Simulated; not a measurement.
# TlI2: a trial structure relaxed, part 2 of 3

Where does TlI2 go from the start given, CaC2 type (I4/mmm, No. 139)?

DFT r2SCAN, scalar-relativistic, plane waves, PAW.

## (4) Relaxing cell and atoms

input.yaml reads:

```yaml
crystal:
  lattice:
    - [-2.5206875337, 2.5206875337, 4.9015700938]
    - [2.5206875337, -2.5206875337, 4.9015700938]
    - [2.5206875337, 2.5206875337, -4.9015700938]
  atoms:
    - { symbol: Tl, position: [0.0, 0.0, 0.0] }
    - { symbol: I, position: [0.6587617425, 0.6587617425, 0.0] }
    - { symbol: I, position: [0.3412382575, 0.3412382575, 0.0] }
basis:
  ecutwfc: 500
kpoints:
  mp_grid: { grid: [14, 14, 14] }
hamiltonian:
  xc: r2scan
scf:
  occupations: { method: gaussian, width: 0.1 }
output:
  forces: true
  stress: true
  eigenvalues: true
  write_density: true
  write_potential: true
  elf: true
  volumetric_format: npy
relax:
  adjacent_minimum: "off"
  f_tol: 0.01
  max_steps: 80
  cell: { stress_tol: 0.05 }
```

The run is started by

```
$ dft run input.yaml --threads 1 --pin off --max-ram 2560MiB --backend cpu --events-out ev --progress --plain --runs-dir out
```

What it wrote:

```text
Warning: RAYON_NUM_THREADS=1 ignored (pool sized by the plan → 1); use --threads N
Engine: dft, aarch64-unknown-linux-gnu
Pseudopotentials: kind: paw
Pseudopotential: Tl, paw, valence charge 13, recommended cutoff 500 eV (meta_gga), Tl.paw
Pseudopotential: I, paw, valence charge 17, recommended cutoff 500 eV (meta_gga), I.paw
Functional definition: r2SCAN
  parameter k0 = 0.174
  parameter k1 = 0.065
  parameter a1 = 4.9479
  exchange = r2scan_x(k0 = k0, k1 = k1, a1 = a1)
  correlation = r2scan_c
Crystal: 3 atoms, lattice volume = 124.576 Å³
Basis set: ecut = 500 eV, 3113 PW (Γ), exchange–correlation on 180×180×180 points (64 copies of the dense FFT grid, shifted against one another)
Bands: 29, of which v1, the nominal top of the filled ones, is band 24 counted from 1 (23 counted from 0)
Symmetry: 16 space group operations
Space group: I4/mmm (ITA 139), of the structure as read, at distance tolerance 5.0e-5 Å
k-points: 244 of 2744
Non-local potential: Tl, projectors of the file, l = 0: 2, l = 1: 2, l = 2: 2, l = 3: 1
Non-local potential: I, projectors of the file, l = 0: 2, l = 1: 2, l = 2: 2, l = 3: 2
PAW form: soft (Blöchl's): semilocal exchange-correlation on the pseudo side does not see the compensation charge
PAW frozen core: Tl, regenerated for the run's functional (the file was generated under x = pbe(κ = 0.804, μ = 0.2195149727645171), c = pbe(β = 0.06672455060314922))
PAW frozen core: I, regenerated for the run's functional (the file was generated under x = pbe(κ = 0.804, μ = 0.2195149727645171), c = pbe(β = 0.06672455060314922))
PAW one-centre angular grid: Tl, 590 points (default); XC on 160 Gauss nodes
PAW one-centre angular grid: I, 590 points (default); XC on 160 Gauss nodes
Initial density: superposition of atomic densities (neutral atoms: chi_scale 0, normalization atom), corrected by the library's trained network
Initial wavefunctions: pseudopotential atomic-orbital guess
Functional: x = r2scan, c = r2scan; τ floored in thin density (d = 2e-4 eV/Å³)
SCF iter   1: F=—  HF=-26515.474234 eV  |F-HF|=—  |Δ(HF+E_count)|=         —  Δρ=4.83e-3  dr2=2.58e-2  dr2_τ=3.73e-3  ethr=1.77e-3  ⟨swp⟩=7.4  Hψ=34618  notcnv=0
preconditioner: auto → LDOS  [metal: Δε(μ)=0.003 eV  Ē_g=12.089 eV  σ=0.100 eV  W_gap=0.02  n_scr=30 (ndim 8)  ℏωp=17.3 eV  f_vac=0.071  D(μ)=2.02/eV (n_scr^D=10)  β→1.0]
SCF iter   2: F=—  HF=-26515.476098 eV  |F-HF|=—  |Δ(HF+E_count)|=   1.86e-3  Δρ=2.94e-3  dr2=1.13e-2  dr2_τ=1.33e-3  ethr=5.48e-5  ⟨swp⟩=2.1  Hψ=13553  notcnv=0  defer=241
SCF iter   3: F=—  HF=-26515.471393 eV  |F-HF|=—  |Δ(HF+E_count)|=   4.71e-3  Δρ=5.14e-4  dr2=3.03e-4  dr2_τ=3.41e-5  ethr=2.40e-5  ⟨swp⟩=2.0  Hψ=9533  notcnv=0  defer=241
SCF iter   4: F=—  HF=-26515.471434 eV  |F-HF|=—  |Δ(HF+E_count)|=   4.08e-5  Δρ=1.51e-4  dr2=2.25e-5  dr2_τ=8.24e-7  ethr=6.45e-7  ⟨swp⟩=2.0  Hψ=12604  notcnv=0  defer=241
SCF iter   5: F=—  HF=-26515.471477 eV  |F-HF|=—  |Δ(HF+E_count)|=   4.37e-5  Δρ=4.95e-5  dr2=3.81e-6  dr2_τ=1.30e-7  ethr=4.79e-8  ⟨swp⟩=2.1  Hψ=12639  notcnv=0  defer=241
SCF iter   6: F=—  HF=-26515.471477 eV  |F-HF|=—  |Δ(HF+E_count)|=   1.44e-7  Δρ=1.24e-5  dr2=1.56e-7  dr2_τ=9.73e-9  ethr=8.11e-9  ⟨swp⟩=2.0  Hψ=12600  notcnv=0  defer=241
SCF iter   7: F=-26515.471477 eV  HF=-26515.471477 eV  |F-HF|=1.39e-8  |Δ(HF+E_count)|=   2.35e-7  Δρ=3.64e-6  dr2=1.71e-8  dr2_τ=4.12e-10  ethr=2.13e-10  ⟨swp⟩=15.3  Hψ=53565  notcnv=0
SCF 1 converged in 7 iterations: F = -26515.471477 eV  dr2 = 1.71e-8
relax step   1: F+E_penalty+E_count = -26515.47147742 eV  Δ(F+E_penalty+E_count) = +0.000e0 eV  max|allowed force component| = 9.431e-3 eV/Å  Δτ_max = 0.0000 Å  P = -0.043 GPa  Ω = 124.576 Å³  (7 SCF iters, dr2 threshold 1.00e-7 eV, accepted)
Crystal: 3 atoms, lattice volume = 124.526 Å³
Initial density: handed on by an earlier stage of this run
Initial wavefunctions: those handed on with the density
iter 1 solved again at ethr=6.28e-8 eV; its pass at ethr=3.10e-3 eV (dr2=2.95e-5 eV) is discarded
SCF iter   1: F=—  HF=-26515.471568 eV  |F-HF|=—  |Δ(HF+E_count)|=         —  Δρ=8.50e-5  dr2=2.33e-5  dr2_τ=4.08e-5  ethr=6.28e-8  ⟨swp⟩=3.0  Hψ=40030  notcnv=0
preconditioner: auto → LDOS  [metal: Δε(μ)=0.003 eV  Ē_g=12.044 eV  σ=0.100 eV  W_gap=0.01  n_scr=30 (ndim 8)  ℏωp=17.3 eV  f_vac=0.078  D(μ)=1.94/eV (n_scr^D=10)  β→1.0]
SCF iter   2: F=—  HF=-26515.471649 eV  |F-HF|=—  |Δ(HF+E_count)|=   8.15e-5  Δρ=7.66e-5  dr2=1.23e-5  dr2_τ=2.13e-7  ethr=4.97e-8  ⟨swp⟩=2.5  Hψ=13109  notcnv=0
SCF iter   3: F=—  HF=-26515.471646 eV  |F-HF|=—  |Δ(HF+E_count)|=   2.91e-6  Δρ=1.73e-5  dr2=3.92e-7  dr2_τ=1.36e-8  ethr=2.63e-8  ⟨swp⟩=2.0  Hψ=12840  notcnv=0
SCF iter   4: F=-26515.471646 eV  HF=-26515.471646 eV  |F-HF|=2.81e-8  |Δ(HF+E_count)|=   8.91e-9  Δρ=4.41e-6  dr2=1.80e-8  dr2_τ=8.39e-10  ethr=1.65e-10  ⟨swp⟩=12.5  Hψ=54514  notcnv=0
SCF 2 converged in 4 iterations: F = -26515.471646 eV  dr2 = 1.80e-8
relax step   2: F+E_penalty+E_count = -26515.47164620 eV  Δ(F+E_penalty+E_count) = -1.688e-4 eV  max|allowed force component| = 9.774e-3 eV/Å  Δτ_max = 0.0008 Å  P = -0.012 GPa  Ω = 124.526 Å³  energy of the carried Pulay correction = +5.748e-6 eV  (4 SCF iters, dr2 threshold 7.73e-8 eV, accepted)
Crystal: 3 atoms, lattice volume = 124.410 Å³
Basis set: ecut = 500 eV, 3097 PW (Γ), exchange–correlation on 180×180×180 points (64 copies of the dense FFT grid, shifted against one another)
iter 1 solved again at ethr=4.79e-7 eV; its pass at ethr=3.10e-3 eV (dr2=2.25e-4 eV) is discarded
SCF iter   1: F=—  HF=-26515.470962 eV  |F-HF|=—  |Δ(HF+E_count)|=         —  Δρ=3.08e-4  dr2=1.69e-4  dr2_τ=7.47e-4  ethr=4.79e-7  ⟨swp⟩=3.1  Hψ=40726  notcnv=0
preconditioner: auto → LDOS  [metal: Δε(μ)=0.018 eV  Ē_g=12.054 eV  σ=0.100 eV  W_gap=0.10  n_scr=30 (ndim 8)  ℏωp=17.3 eV  f_vac=0.079  D(μ)=1.76/eV (n_scr^D=10)  β→1.0]
SCF iter   2: F=—  HF=-26515.472015 eV  |F-HF|=—  |Δ(HF+E_count)|=   1.05e-3  Δρ=1.53e-4  dr2=4.07e-5  dr2_τ=1.05e-6  ethr=3.59e-7  ⟨swp⟩=2.5  Hψ=12857  notcnv=0
SCF iter   3: F=—  HF=-26515.472006 eV  |F-HF|=—  |Δ(HF+E_count)|=   9.23e-6  Δρ=5.86e-5  dr2=4.91e-6  dr2_τ=1.23e-7  ethr=8.67e-8  ⟨swp⟩=2.0  Hψ=12838  notcnv=0
SCF iter   4: F=—  HF=-26515.472048 eV  |F-HF|=—  |Δ(HF+E_count)|=   4.18e-5  Δρ=1.34e-5  dr2=1.70e-7  dr2_τ=9.71e-9  ethr=1.04e-8  ⟨swp⟩=2.0  Hψ=12842  notcnv=0
SCF iter   5: F=-26515.472048 eV  HF=-26515.472048 eV  |F-HF|=1.71e-9  |Δ(HF+E_count)|=   1.71e-7  Δρ=4.52e-6  dr2=1.96e-8  dr2_τ=1.75e-9  ethr=4.69e-11  ⟨swp⟩=12.4  Hψ=53077  notcnv=0
SCF 3 converged in 5 iterations: F = -26515.472048 eV  dr2 = 1.96e-8
relax step   3: F+E_penalty+E_count = -26515.47204823 eV  Δ(F+E_penalty+E_count) = -4.020e-4 eV  max|allowed force component| = 1.661e-2 eV/Å  Δτ_max = 0.0048 Å  P = +0.057 GPa  Ω = 124.410 Å³  energy of the carried Pulay correction = +1.997e-5 eV  (5 SCF iters, dr2 threshold 2.20e-8 eV, accepted)
Crystal: 3 atoms, lattice volume = 124.795 Å³
Basis set: ecut = 500 eV, 3145 PW (Γ), exchange–correlation on 180×180×180 points (64 copies of the dense FFT grid, shifted against one another)
iter 1 solved again at ethr=1.27e-6 eV; its pass at ethr=3.10e-3 eV (dr2=5.96e-4 eV) is discarded
SCF iter   1: F=—  HF=-26515.469917 eV  |F-HF|=—  |Δ(HF+E_count)|=         —  Δρ=4.98e-4  dr2=5.75e-4  dr2_τ=1.74e-3  ethr=1.27e-6  ⟨swp⟩=2.1  Hψ=41597  notcnv=0
preconditioner: auto → LDOS  [metal: Δε(μ)=0.023 eV  Ē_g=12.058 eV  σ=0.100 eV  W_gap=0.13  n_scr=30 (ndim 8)  ℏωp=17.3 eV  f_vac=0.082  D(μ)=1.54/eV (n_scr^D=10)  β→1.0]
SCF iter   2: F=—  HF=-26515.472362 eV  |F-HF|=—  |Δ(HF+E_count)|=   2.44e-3  Δρ=2.53e-4  dr2=1.19e-4  dr2_τ=3.48e-6  ethr=1.22e-6  ⟨swp⟩=3.0  Hψ=15653  notcnv=0
SCF iter   3: F=—  HF=-26515.472333 eV  |F-HF|=—  |Δ(HF+E_count)|=   2.89e-5  Δρ=9.30e-5  dr2=1.29e-5  dr2_τ=3.08e-7  ethr=2.53e-7  ⟨swp⟩=2.0  Hψ=12833  notcnv=0
SCF iter   4: F=—  HF=-26515.472372 eV  |F-HF|=—  |Δ(HF+E_count)|=   3.91e-5  Δρ=2.31e-5  dr2=5.63e-7  dr2_τ=2.78e-8  ethr=2.74e-8  ⟨swp⟩=2.0  Hψ=12837  notcnv=0
SCF iter   5: F=—  HF=-26515.472372 eV  |F-HF|=—  |Δ(HF+E_count)|=   3.47e-7  Δρ=7.68e-6  dr2=5.36e-8  dr2_τ=4.40e-9  ethr=1.20e-9  ⟨swp⟩=2.0  Hψ=12863  notcnv=0
SCF iter   6: F=-26515.472372 eV  HF=-26515.472372 eV  |F-HF|=2.98e-10  |Δ(HF+E_count)|=   2.96e-9  Δρ=1.34e-6  dr2=2.80e-9  dr2_τ=2.09e-10  ethr=3.67e-11  ⟨swp⟩=11.1  Hψ=51549  notcnv=0
SCF 4 converged in 6 iterations: F = -26515.472372 eV  dr2 = 2.80e-9
relax step   4: F+E_penalty+E_count = -26515.47237210 eV  Δ(F+E_penalty+E_count) = -3.239e-4 eV  max|allowed force component| = 1.829e-2 eV/Å  Δτ_max = 0.0071 Å  P = +0.092 GPa  Ω = 124.795 Å³  energy of the carried Pulay correction = -1.553e-5 eV  (6 SCF iters, dr2 threshold 1.72e-8 eV, accepted)
Crystal: 3 atoms, lattice volume = 125.443 Å³
iter 1 solved again at ethr=8.09e-7 eV; its pass at ethr=3.10e-3 eV (dr2=3.80e-4 eV) is discarded
SCF iter   1: F=—  HF=-26515.470924 eV  |F-HF|=—  |Δ(HF+E_count)|=         —  Δρ=3.71e-4  dr2=4.11e-4  dr2_τ=9.76e-4  ethr=8.09e-7  ⟨swp⟩=3.0  Hψ=40654  notcnv=0
preconditioner: auto → LDOS  [metal: Δε(μ)=0.012 eV  Ē_g=12.055 eV  σ=0.100 eV  W_gap=0.07  n_scr=30 (ndim 8)  ℏωp=17.2 eV  f_vac=0.086  D(μ)=1.43/eV (n_scr^D=10)  β→1.0]
SCF iter   2: F=—  HF=-26515.472520 eV  |F-HF|=—  |Δ(HF+E_count)|=   1.60e-3  Δρ=1.75e-4  dr2=5.72e-5  dr2_τ=2.45e-6  ethr=8.09e-7  ⟨swp⟩=2.0  Hψ=10421  notcnv=0
SCF iter   3: F=—  HF=-26515.472507 eV  |F-HF|=—  |Δ(HF+E_count)|=   1.38e-5  Δρ=6.01e-5  dr2=5.11e-6  dr2_τ=1.67e-7  ethr=1.22e-7  ⟨swp⟩=2.0  Hψ=12832  notcnv=0
SCF iter   4: F=—  HF=-26515.472546 eV  |F-HF|=—  |Δ(HF+E_count)|=   3.96e-5  Δρ=1.67e-5  dr2=3.44e-7  dr2_τ=1.74e-8  ethr=1.09e-8  ⟨swp⟩=2.0  Hψ=12858  notcnv=0
SCF iter   5: F=-26515.472546 eV  HF=-26515.472546 eV  |F-HF|=3.58e-9  |Δ(HF+E_count)|=   1.28e-7  Δρ=5.77e-6  dr2=3.22e-8  dr2_τ=2.29e-9  ethr=9.23e-11  ⟨swp⟩=13.1  Hψ=55105  notcnv=0
SCF 5 converged in 5 iterations: F = -26515.472546 eV  dr2 = 3.22e-8
relax step   5: F+E_penalty+E_count = -26515.47254637 eV  Δ(F+E_penalty+E_count) = -1.743e-4 eV  max|allowed force component| = 9.282e-3 eV/Å  Δτ_max = 0.0049 Å  P = +0.059 GPa  Ω = 125.443 Å³  energy of the carried Pulay correction = -7.891e-5 eV  (5 SCF iters, dr2 threshold 4.34e-8 eV, accepted)
Crystal: 3 atoms, lattice volume = 125.969 Å³
Basis set: ecut = 500 eV, 3161 PW (Γ), exchange–correlation on 180×180×180 points (64 copies of the dense FFT grid, shifted against one another)
iter 1 solved again at ethr=2.19e-7 eV; its pass at ethr=3.10e-3 eV (dr2=1.03e-4 eV) is discarded
SCF iter   1: F=—  HF=-26515.472001 eV  |F-HF|=—  |Δ(HF+E_count)|=         —  Δρ=1.73e-4  dr2=1.22e-4  dr2_τ=2.41e-4  ethr=2.19e-7  ⟨swp⟩=3.0  Hψ=39438  notcnv=0
preconditioner: auto → LDOS  [metal: Δε(μ)=0.007 eV  Ē_g=12.051 eV  σ=0.100 eV  W_gap=0.04  n_scr=30 (ndim 8)  ℏωp=17.2 eV  f_vac=0.088  D(μ)=1.43/eV (n_scr^D=10)  β→1.0]
SCF iter   2: F=—  HF=-26515.472540 eV  |F-HF|=—  |Δ(HF+E_count)|=   5.39e-4  Δρ=7.16e-5  dr2=9.46e-6  dr2_τ=6.55e-7  ethr=2.19e-7  ⟨swp⟩=2.0  Hψ=10416  notcnv=0
SCF iter   3: F=—  HF=-26515.472580 eV  |F-HF|=—  |Δ(HF+E_count)|=   4.00e-5  Δρ=2.11e-5  dr2=5.91e-7  dr2_τ=3.43e-8  ethr=2.01e-8  ⟨swp⟩=2.0  Hψ=10397  notcnv=0
SCF iter   4: F=—  HF=-26515.472580 eV  |F-HF|=—  |Δ(HF+E_count)|=   8.48e-8  Δρ=8.35e-6  dr2=9.41e-8  dr2_τ=7.18e-9  ethr=1.26e-9  ⟨swp⟩=2.0  Hψ=12856  notcnv=0
SCF iter   5: F=-26515.472580 eV  HF=-26515.472580 eV  |F-HF|=2.10e-9  |Δ(HF+E_count)|=  3.71e-10  Δρ=2.62e-6  dr2=6.90e-9  dr2_τ=2.64e-10  ethr=5.15e-11  ⟨swp⟩=12.3  Hψ=53246  notcnv=0
SCF 6 converged in 5 iterations: F = -26515.472580 eV  dr2 = 6.90e-9
relax step   6: F+E_penalty+E_count = -26515.47258000 eV  Δ(F+E_penalty+E_count) = -3.363e-5 eV  max|allowed force component| = 1.748e-4 eV/Å  Δτ_max = 0.0015 Å  P = +0.001 GPa  Ω = 125.969 Å³  energy of the carried Pulay correction = -1.313e-4 eV  (5 SCF iters, dr2 threshold 2.42e-8 eV, accepted)
Initial wavefunctions: pseudopotential atomic-orbital guess (no wavefunctions were taken with the density)
iter 1 solved again at ethr=1.99e-7 eV; its pass at ethr=3.10e-3 eV (dr2=9.34e-5 eV) is discarded
SCF iter   1: F=—  HF=-26515.472406 eV  |F-HF|=—  |Δ(HF+E_count)|=         —  Δρ=1.22e-4  dr2=3.78e-7  dr2_τ=2.30e-7  ethr=1.99e-7  ⟨swp⟩=3.4  Hψ=53035  notcnv=0
preconditioner: auto → LDOS  [metal: Δε(μ)=0.008 eV  Ē_g=12.056 eV  σ=0.100 eV  W_gap=0.05  n_scr=30 (ndim 8)  ℏωp=17.2 eV  f_vac=0.089  D(μ)=1.43/eV (n_scr^D=10)  β→1.0]
SCF iter   2: F=—  HF=-26515.472737 eV  |F-HF|=—  |Δ(HF+E_count)|=   3.32e-4  Δρ=3.17e-6  dr2=9.70e-9  dr2_τ=6.86e-10  ethr=8.04e-10  ⟨swp⟩=2.5  Hψ=13227  notcnv=0
SCF iter   3: F=—  HF=-26515.472737 eV  |F-HF|=—  |Δ(HF+E_count)|=   1.06e-8  Δρ=2.00e-6  dr2=5.25e-9  dr2_τ=1.96e-10  ethr=2.06e-11  ⟨swp⟩=2.2  Hψ=12914  notcnv=0
SCF iter   4: F=—  HF=-26515.472737 eV  |F-HF|=—  |Δ(HF+E_count)|=   1.41e-9  Δρ=4.70e-7  dr2=1.95e-10  dr2_τ=5.71e-12  ethr=1.12e-11  ⟨swp⟩=2.0  Hψ=12833  notcnv=0
SCF iter   5: F=-26515.472737 eV  HF=-26515.472737 eV  |F-HF|=2.55e-11  |Δ(HF+E_count)|=  1.42e-10  Δρ=1.52e-7  dr2=2.95e-11  dr2_τ=1.21e-12  ethr=1.00e-12  ⟨swp⟩=9.4  Hψ=42144  notcnv=0
SCF 7 converged in 5 iterations: F = -26515.472737 eV  dr2 = 2.95e-11
relax step   7: F+E_penalty+E_count = -26515.47273743 eV  Δ(F+E_penalty+E_count) = -1.574e-4 eV  max|allowed force component| = 1.986e-4 eV/Å  Δτ_max = 0.0000 Å  P = +0.002 GPa  Ω = 125.969 Å³  stress off target by 3.34e-3 GPa  SCF on the basis re-selected at this cell (its energy is not comparable with the rows above)  (5 SCF iters)
basis re-selected at this cell: Δ(F+E_penalty+E_count) = -1.574e-4 eV, ΔP = +0.001 GPa vs the last step (what re-selecting the basis moved, of the pressure what is left beyond the Pulay correction that the steps carried, after the strain that the cell walked since its last selection, with what the two solves' SCF thresholds leave and, on support functions, any second-order correction that the steps lacked; it is no measure of the basis error at this ecutwfc). This SCF's stress stands 3.34e-3 GPa from its target on what of the cell is left free (relax.cell.stress_tol is 5.00e-2 GPa) and its largest allowed force component is 1.99e-4 eV/Å (relax.f_tol is 1.00e-2 eV/Å): within both
SCF converged after 5 iterations
Free energy (F): -26515.472737 eV
Harris-Foulkes:  -26515.472737 eV  (|F-HF|=2.55e-11)
Internal energy: -26515.465572 eV  (E = F + TS)
E sigma→0 (E₀):  -26515.469155 eV
Entropy (-TS):   -0.007165 eV (-2.388 meV/atom)
Fermi energy:    5.141980 eV
--- Per-component energies (eV) ---
  E_band       = -863.642512
  E_kinetic    = 708.737178
  E_local      = -5177.933982  (includes V_loc(G=0)·N_el)
  E_nonlocal   = 135.297477
  E_hartree    = 2502.487427
  E_xc         = -459.570917
  E_vxc        = -434.849115  (∫ρ·V_xc dr)
  E_paw        = -19865.577633  (= ΣΔE_a)
  E_vpaw       = -1128.446307  (= ΣTr[D̂ρ^β])
  E_aug_tail   = -0.000046  (compensation charges beyond the density's cutoff)
  E_vtau       = 28.577539  (kinetic-family band-sum trace: ∫τ·v_τ [+ j·A + Jᵃ·Aᵃ] dr)
  E_ewald      = -4360.090943
  E_core_change = 1.185867  (= ΣΔE_core)
  E_smearing   = -0.007165  (= −TS)
  E_closure    = 0.000000  (closes the sum)
  Σ components = -26515.472737   (vs F -26515.472737, Δ=0.00e0)
--- Forces (eV/Å), atoms counted from 1 ---
  atom   1  Tl    -0.00000000    -0.00000000     0.00000000
  atom   2  I     -0.00000000    -0.00000000     0.00019860
  atom   3  I     -0.00000000    -0.00000000    -0.00019860
  max |Σ_I F_I| component: 5.20e-18 eV/Å
--- Stress (GPa, compression-positive) ---
        0.003336       0.000000       0.000000
        0.000000       0.003336      -0.000000
        0.000000      -0.000000      -0.000203
  P = ⅓ Tr σ = 0.0022 GPa (0.022 kbar)
--- Band table (eV; the first three rows and the last of 244) ---
  k-point 0: bands = ["-40.4561", "-40.4314", "-40.3813", "-40.3813", "-40.3756", "-40.3756", "-40.1852", "-40.1834", "-40.1834", "-40.1833", "-8.0800", "-6.4232", "-6.3048", "-6.2892", "-6.2714", "-6.2467", "-6.2467", "0.1165", "1.7565", "3.2495", "3.2495", "3.5902", "3.5902", "3.8527", "8.8974", "8.8974", "11.0040", "11.0524", "11.4147"]
  k-point 1: bands = ["-40.4561", "-40.4314", "-40.3813", "-40.3813", "-40.3756", "-40.3756", "-40.1852", "-40.1834", "-40.1834", "-40.1833", "-8.0639", "-6.4491", "-6.3039", "-6.2899", "-6.2693", "-6.2470", "-6.2354", "0.0544", "1.7862", "3.2111", "3.2174", "3.5716", "3.6121", "3.9805", "8.5845", "8.8093", "11.0422", "11.1445", "11.6589"]
  k-point 2: bands = ["-40.4561", "-40.4314", "-40.3814", "-40.3812", "-40.3756", "-40.3755", "-40.1851", "-40.1834", "-40.1834", "-40.1833", "-8.0190", "-6.5069", "-6.3014", "-6.2921", "-6.2619", "-6.2478", "-6.2183", "-0.0934", "1.8732", "3.1075", "3.2055", "3.5180", "3.5663", "4.2599", "8.1796", "8.6354", "11.0249", "11.5514", "12.2921"]
  k-point 243: bands = ["-40.4562", "-40.4313", "-40.3818", "-40.3818", "-40.3751", "-40.3751", "-40.1847", "-40.1839", "-40.1838", "-40.1829", "-7.5806", "-7.1130", "-6.3056", "-6.2886", "-6.2403", "-6.2403", "-6.1639", "-0.8756", "2.3029", "2.3029", "3.3144", "4.3759", "4.7482", "4.7482", "9.6754", "10.0655", "10.0655", "10.0737", "13.0643"]
--- Relaxed structure (6 steps of the walk, 6 accepted, 1 SCFs on fresh bases) ---
  F+E_penalty+E_count = -26515.47273743 eV   max|allowed force component| = 1.986e-4 eV/Å   (the final SCF, on the basis selected at the relaxed cell)
  cell:  # Å, volume = 125.9694 Å³
    - [-2.553077591797883, 2.553077591797883, 4.83144368641253]
    - [2.553077591797883, -2.553077591797883, 4.83144368641253]
    - [2.553077591797883, 2.553077591797883, -4.83144368641253]
  atoms:
    - { symbol: Tl, position: [-2.2119487260967933e-20, -2.2119487260967978e-20, -6.809789767322477e-35] }
    - { symbol: I, position: [0.66054401006221, 0.66054401006221, 2.892998119260982e-35] }
    - { symbol: I, position: [0.33945598993778997, 0.33945598993778997, 3.0853498993138724e-35] }
```

It took 12 min on 1 thread of Arm Neoverse V1, shared host; peak memory 1.3 GiB.

Step by step:

| step | E - E(step 1) (eV/cell) | largest force component (eV/Å) | pressure (GPa) | volume (Å³) |
| --- | --- | --- | --- | --- |
| 1 | 0.0000 | 0.0094 | -0.04 | 124.58 |
| 2 | -0.0002 | 0.0098 | -0.01 | 124.53 |
| 3 | -0.0006 | 0.0166 | 0.06 | 124.41 |
| 4 | -0.0009 | 0.0183 | 0.09 | 124.80 |
| 5 | -0.0011 | 0.0093 | 0.06 | 125.44 |
| 6 | -0.0011 | 0.0002 | 0.00 | 125.97 |
| 7 | -0.0013 | 0.0002 | 0.00 | 125.97 |

Step 1 is the start. Step 7 repeats the geometry before it on a plane-wave basis chosen anew for that cell, so its energy need not be comparable with the rows above.

Lengths and angles in the start's conventional setting:

|  | before | after | change |
| --- | --- | --- | --- |
| a (Å) | 5.041 | 5.106 | +1.3 % |
| b (Å) | 5.041 | 5.106 | +1.3 % |
| c (Å) | 9.803 | 9.663 | -1.4 % |
| volume (Å³/atom) | 41.53 | 41.99 | +1.1 % |
| shortest distance (Å) | 3.113 | 3.103 | -0.3 % |
| space group (0.01 Å) | I4/mmm | I4/mmm | same |

The run keeps the 16 symmetry operations of the start, so it could not have lowered the symmetry.

Axes a, b and c in the maps are those of this run's conventional cell (a, b, c = 5.106, 5.106, 9.663 Å).

Density in a lattice plane of the grid's cell (edges 5.11 and 9.66 Å, at 0.000 of the third edge), which holds Tl and I.

Values in e/Å³, 12 rows by 6 columns:
```
 1.51  0.34  0.03  0.01  0.03  0.34
 0.17  0.08  0.02  0.01  0.02  0.08
 1.00  0.37  0.04  0.01  0.04  0.37
17.89  1.06  0.09  0.01  0.09  1.06
 1.71  0.47  0.05  0.01  0.05  0.47
 0.25  0.12  0.02  0.01  0.02  0.12
 1.71  0.47  0.05  0.01  0.05  0.47
17.89  1.06  0.09  0.01  0.09  1.06
 1.00  0.37  0.04  0.01  0.04  0.37
 0.17  0.08  0.02  0.01  0.02  0.08
 1.51  0.34  0.03  0.01  0.03  0.34
 9.10  1.29  0.04  0.01  0.04  1.29
```
Columns run along the first of these edges and rows up along the second, over one cell in 6 and 12 even steps from the bottom left corner. Atoms in the plane (fractional): Tl at (0.00, 0.00), I at (0.00, 0.66), I at (0.00, 0.34).

ELF in the same plane.

Values, 12 rows by 6 columns:
```
0.39 0.36 0.05 0.01 0.05 0.36
0.28 0.16 0.02 0.01 0.02 0.16
0.58 0.70 0.22 0.01 0.22 0.70
0.62 0.65 0.64 0.01 0.64 0.65
0.51 0.68 0.43 0.01 0.43 0.68
0.36 0.19 0.04 0.01 0.04 0.19
0.51 0.68 0.43 0.01 0.43 0.68
0.62 0.65 0.64 0.01 0.64 0.65
0.58 0.70 0.22 0.01 0.22 0.70
0.28 0.16 0.02 0.01 0.02 0.16
0.39 0.36 0.05 0.01 0.05 0.36
0.24 0.42 0.14 0.01 0.14 0.42
```
Columns run along the first of these edges and rows up along the second, over one cell in 6 and 12 even steps from the bottom left corner. Atoms in the plane (fractional): Tl at (0.00, 0.00), I at (0.00, 0.66), I at (0.00, 0.34).

Both are smooth fields of the valence electrons: close to the nuclei they are not physical.

Maxima of ELF outside the ion cores: 0.82 beside I, off the lines to its neighbours, 1.4 Å from I.

(Part 2 of 3 ends here.)
